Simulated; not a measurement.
**CHGeSi (doublet): from Hartree-Fock to the top rungs at a displaced geometry (v1), cc-pVDZ**

An exercise on one series of results from a longer session: the logs are not shown, and one member is left open.

The runs use an electronic-structure code, Gaussian basis; cc-pVDZ, core rule «outside noble gas», up to 20 orbitals frozen.

To be run: UHF; CCSD(T) on ROHF; CCSD(T) on UHF; BCCD(T) on ROHF; CISD as a restricted active space (open shells left free, so some higher excitations enter); CCSDT(Q) on ROHF; CCSDT(Q) on UHF; CASSCF and MRCISD+Q, 9 electrons in 9 orbitals; CASSCF and NEVPT2, 9 electrons in 9 orbitals.

24 further runs of the same task are left out: 12 that didn't finish, 12 set aside as unsound or not needed. Runs told in other sessions of the task aren't counted.

### What is computed

The geometry is a PBE0/def2-TZVP stationary point (not a proven minimum) with its atoms shifted at random (size 0.040 Å). No spin-orbit coupling is included. The filled d shell of Ge may be among the frozen orbitals whatever the setting's name suggests.

4 atoms, charge 0, spin multiplicity 2.

Atoms are counted from 1 here; the program's logs count them from 0.

Bond lengths: C1–Ge2 1.854 Å, Ge2–Si3 2.329 Å, Si3–H4 1.477 Å. Angles: C1–Ge2–Si3 165.4°, Ge2–Si3–H4 81.8°.

Set-up of the first run:

in.yaml

```yaml
crystal:
  periodic: [false, false, false]
  atoms:
    - {symbol: C, position_ang: [-0.010612, -0.238780, 2.227223]}
    - {symbol: Ge, position_ang: [-0.011445, 0.070864, 0.399664]}
    - {symbol: Si, position_ang: [0.036519, -0.129317, -1.920227]}
    - {symbol: H, position_ang: [-0.066258, 1.341658, -1.836975]}
basis:
  gaussian: {orbitals: cc-pVDZ}
magnetization: {spin_polarized: true, initial_magnetization: 1}
hamiltonian: {xc: hf}
output: {orbitals: {seedname: orbitals}}
```

Launch:

```
$ dft run in.yaml --threads 1 --pin off --events-out ev --progress --plain --max-ram 2393MiB
```

Steps of the session up to this table: UHF; CCSD(T) on ROHF; CCSD(T) on UHF; BCCD(T) on ROHF; CISD as a restricted active space (open shells left free, so some higher excitations enter); CCSDT(Q) on ROHF; CCSDT(Q) on UHF; CASSCF and MRCISD+Q, 9 electrons in 9 orbitals; CASSCF and NEVPT2, 9 electrons in 9 orbitals.

One of the session's tables, all rows but one given; the rest of the session is left out.

It belongs to the step «Misses and costs». 

```
           method  from RCCSDT(Q) (meV)
             ROHF               +9384.5
             RMP2               +2132.1
             UMP2               +2189.7
            RCCSD                +778.1
            UCCSD                +735.8
         RCCSD(T)                +163.9
         UCCSD(T)                +223.5
          BCCD(T)                +185.7
           RCCSDT                 +94.5
           UCCSDT                     ?
        RCCSDT(Q)                     0
        UCCSDT(Q)                 -29.5
  CASSCF frontier               +6214.8
  NEVPT2 frontier               +1637.7
  MRCISD frontier                +897.7
MRCISD+Q frontier                +272.2
```

Q: Estimate the row for UCCSDT from the others.

**Answer.** from RCCSDT(Q) (meV): +86.0. In the column «from RCCSDT(Q) (meV)» it lies between RCCSDT(Q) (0) and RCCSDT (+94.5).

Not comparable, so not listed: CISD as a restricted active space (open shells left free, so some higher excitations enter) (they don't share determinant, frozen orbitals or solution with the rows shown, or repeat one).

To keep in mind: The determinant of CCSD(T) (⟨S²⟩ 1.57) is far from a pure spin state, so its energy mixes those of several spin states; high orders of coupled cluster remove much of that, low ones don't. The determinant of CCSDT(Q) (⟨S²⟩ 1.57) is far from a pure spin state, so its energy mixes those of several spin states; high orders of coupled cluster remove much of that, low ones don't. Left out of the table: UHF (another determinant or state than the rows shown). The program flags RCCSD(T), UCCSD(T), BCCD(T) as in doubt, so read those rows with care; the flags are large difference, large orbital response. Warnings: spin contamination; coupled cluster took another determinant than the lowest; large T1 diagnostic. Restricted and unrestricted rows rest on different reference determinants; a gap between their highest levels can come from leftover correlation error, from unlike frozen cores or from another state. Warnings in the runs' records: large orbital response.

Run times: 9 timed runs behind this (inputs of 4 atoms) needed 21 s to 10 min of wall time each (median 79 s), on one thread of Arm Neoverse N1. Among them: BCCD(T)/cc-pVDZ, 79 s; CCSD(T)/cc-pVDZ (2 runs), 87 s to 3.4 min each; CCSDT(Q)/cc-pVDZ (2 runs), 7.8 to 10 min each. Each time covers all that its run computed. The hosts were shared, so the times are rough. The program was a development build.
